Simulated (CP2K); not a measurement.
# GeH3F (fluorogermane): PM6

Aim: the vertical singlet–triplet gap of GeH3F (fluorogermane) at PM6, from 2 runs. 

Program for the calculation: CP2K 2026.2.

5 further runs of the same task are left out: 4 that didn't finish, 1 set aside as unsound or not needed.

## Step 1: Starting point

The species is GeH3F (5 atoms), meant as a singlet with charge 0. SMILES: `[F][GeH3]`. The coordinates come from a PBE0-D4/def2-TZVP relaxation.

Bond lengths: F1–Ge2 1.742 Å, Ge2–H3 1.533 Å, Ge2–H4 1.533 Å, Ge2–H5 1.533 Å. Angles: F1–Ge2–H3 106.2°, F1–Ge2–H4 106.2°, F1–Ge2–H5 106.3°, H3–Ge2–H4 112.5°, H3–Ge2–H5 112.5°, H4–Ge2–H5 112.5°.

## Step 2: A single-point energy at PM6

molecule.xyz reads:

```xyz
5

F     -1.046500     0.474300     1.162200
Ge     0.068200    -0.041600    -0.072800
H      1.331000    -0.512000     0.658600
H     -0.627800    -1.178000    -0.831200
H      0.325100     1.183600    -0.958100
```

calc.inp reads:

```
&FORCE_EVAL
    METHOD Quickstep
    &DFT
        CHARGE 0
        MULTIPLICITY 1
        &QS
            METHOD PM6
            EPS_DEFAULT 1.0E-10
            &SE
                &COULOMB
                    CUTOFF [angstrom] 50
                    RC_RANGE [angstrom] 0
                &END COULOMB
                &EXCHANGE
                    CUTOFF [angstrom] 50
                    RC_RANGE [angstrom] 0
                &END EXCHANGE
            &END SE
        &END QS
        # cluster boundary conditions
        &POISSON
            PERIODIC NONE
            POISSON_SOLVER ANALYTIC
        &END POISSON
        # SCF settings
        &SCF
            SCF_GUESS ATOMIC
            EPS_SCF 1.0E-07
            MAX_SCF 80
            ADDED_MOS 2
            &DIAGONALIZATION
                ALGORITHM STANDARD
            &END DIAGONALIZATION
            &MIXING
                METHOD DIRECT_P_MIXING
                ALPHA 0.4
            &END MIXING
        &END SCF
        &PRINT
            &MOMENTS
                PERIODIC F
                REFERENCE COM
                MAX_MOMENT 1
            &END MOMENTS
            &MO ON
                ENERGIES T
                OCCUPATION_NUMBERS T
                NDIGITS 6
                &EACH
                    QS_SCF 0
                &END EACH
                ADD_LAST NUMERIC
            &END MO
            &HIRSHFELD OFF
            &END HIRSHFELD
        &END PRINT
    &END DFT
    # atoms, cell and kinds
    &SUBSYS
        &CELL
            ABC [angstrom] 18.4 18.4 18.1
            PERIODIC NONE
        &END CELL
        &TOPOLOGY
            COORD_FILE_NAME molecule.xyz
            COORD_FILE_FORMAT XYZ
            &CENTER_COORDINATES
            &END CENTER_COORDINATES
        &END TOPOLOGY
    &END SUBSYS
&END FORCE_EVAL

&GLOBAL
    PROJECT_NAME calc
    RUN_TYPE ENERGY
    PRINT_LEVEL MEDIUM
&END GLOBAL
```

The run is started by

```sh
OMP_NUM_THREADS=1 cp2k.psmp calc.inp > calc.out
```

What it wrote:

```text
CP2K| version string:                                       CP2K version 2026.2
[...]
 GLOBAL| Method name                                                        CP2K
[...]
 GLOBAL| Run type                                                         ENERGY
[...]
                             - Atoms:                                          5
[...]
                             - Spherical basis functions:                     11
[...]
 Number of electrons:                                                         14
[...]
     1 P_Mix/Diag. 0.40E+00    0.0     0.71230311       -19.5678403314 -1.96E+01
[...]
    18 DIIS/Diag.  0.59E-07    0.0     0.00000004       -21.7630425001 -1.14E-13
  *** SCF run converged in    18 steps ***
  Core-core repulsion energy [eV]:                            390.85557667469209
  Core Hamiltonian energy [eV]:                              -980.81072016983512
  Two-electron integral energy [eV]:                           -4.49471972146240
  Electronic energy [eV]:                                    -983.05808003056632
  Total energy [eV]:                                         -592.20250335587434
  Atomic reference energy [eV]:                               590.04936102632666
  Heat of formation [kcal/mol]:                               -49.65264561338813
[...]
 SE_DIPOLE| Moment [Debye]         -2.02236265       0.93595629       2.24066131
 SE_DIPOLE| Derivative [a.u.]       0.00000000       0.00000000       0.00000000
 ENERGY| Total FORCE_EVAL ( QS ) energy [hartree]            -21.763042500067094
[...]
```

Run time: 0.28 s. Hardware: 1 thread of Arm Neoverse V1, shared host.

## Step 3: The triplet at the same level

molecule.xyz is that of step 2.

molecule.inp reads:

```
&GLOBAL
  PROJECT_NAME molecule
  RUN_TYPE ENERGY
  PRINT_LEVEL MEDIUM
&END

&FORCE_EVAL
  METHOD QUICKSTEP
  &DFT
    MULTIPLICITY 3
    UKS T
    # Quickstep
    &QS
      METHOD PM6
      EPS_DEFAULT 1.0E-10
      &SE
        &COULOMB
          CUTOFF [angstrom] 50
          RC_RANGE [angstrom] 0
        &END
        &EXCHANGE
          CUTOFF [angstrom] 50
          RC_RANGE [angstrom] 0
        &END
      &END
    &END
    # isolated system
    &POISSON
      PERIODIC NONE
      POISSON_SOLVER ANALYTIC
    &END
    # SCF settings
    &SCF
      SCF_GUESS ATOMIC
      EPS_SCF 1.0E-07
      MAX_SCF 40
      &OT
        MINIMIZER CG
        PRECONDITIONER FULL_SINGLE_INVERSE
      &END
      &OUTER_SCF
        EPS_SCF 1.0E-07
        MAX_SCF 10
      &END
    &END
    &PRINT
      &MOMENTS
        PERIODIC F
        REFERENCE COM
        MAX_MOMENT 1
      &END
      &MO_CUBES
        NLUMO 3
        NHOMO -1
        WRITE_CUBE F
      &END
      &HIRSHFELD OFF
      &END
    &END
  &END
  &SUBSYS
    # box in angstrom
    &CELL
      ABC 18.4 18.4 18.1
      PERIODIC NONE
    &END
    &TOPOLOGY
      COORD_FILE_NAME molecule.xyz
      COORD_FILE_FORMAT XYZ
      &CENTER_COORDINATES
      &END
    &END
  &END
&END
```

The run is started by

```sh
OMP_NUM_THREADS=1 cp2k.psmp -i molecule.inp > molecule.out 2>&1
```

What it wrote:

```text
CP2K| version string:                                       CP2K version 2026.2
[...]
 GLOBAL| Method name                                                        CP2K
[...]
 GLOBAL| Run type                                                         ENERGY
[...]
                             - Atoms:                                          5
[...]
                             - Spherical basis functions:                     11
[...]
 Number of electrons:                                                          8
[...]
     1 OT CG       0.80E-01    0.0     0.28117089       -20.1198777221 -2.01E+01
[...]
    15 OT CG       0.79E+00    0.0     0.00000008       -21.5430003206 -1.42E-12
  *** SCF run converged in    15 steps ***
  Core-core repulsion energy [eV]:                            390.85557667469209
  Core Hamiltonian energy [eV]:                              -973.13336810530632
  Two-electron integral energy [eV]:                           -7.87411942918389
  Electronic energy [eV]:                                    -977.07042781989833
  Total energy [eV]:                                         -586.21485114520624
  Atomic reference energy [eV]:                               590.04936102632666
  Heat of formation [kcal/mol]:                                88.42590553143722
[...]
 SE_DIPOLE| Moment [Debye]         -1.71413929       2.13587617       1.29880300
 SE_DIPOLE| Derivative [a.u.]       0.00000000       0.00000000       0.00000000
 *** WARNING in qs_scf_post_se.F:140 :: Printing of MO cube files not ***
 *** implemented for Semi-Empirical method.                           ***
 ENERGY| Total FORCE_EVAL ( QS ) energy [hartree]            -21.543000320579576
[...]
```

It took 1.2 s on 1 thread of Arm Neoverse V1, shared host.

## Step 4: Summary of results

Level: PM6.

| quantity | value |
| --- | --- |
| singlet: total energy | -21.76304 Eh |
| singlet: dipole moment | 3.16 D |
| singlet: HOMO energy | -11.83 eV |
| singlet: LUMO energy | 0.52 eV |
| singlet: HOMO–LUMO gap | 12.35 eV |
| singlet: heat of formation | -49.7 kcal/mol |
| triplet: total energy | -21.54300 Eh |
| triplet: dipole moment | 3.03 D |
| triplet: heat of formation | 88.4 kcal/mol |
| vertical energy of the triplet above the singlet | 5.988 eV |

At this shape the triplet lies 5.99 eV (578 kJ/mol) above the singlet.
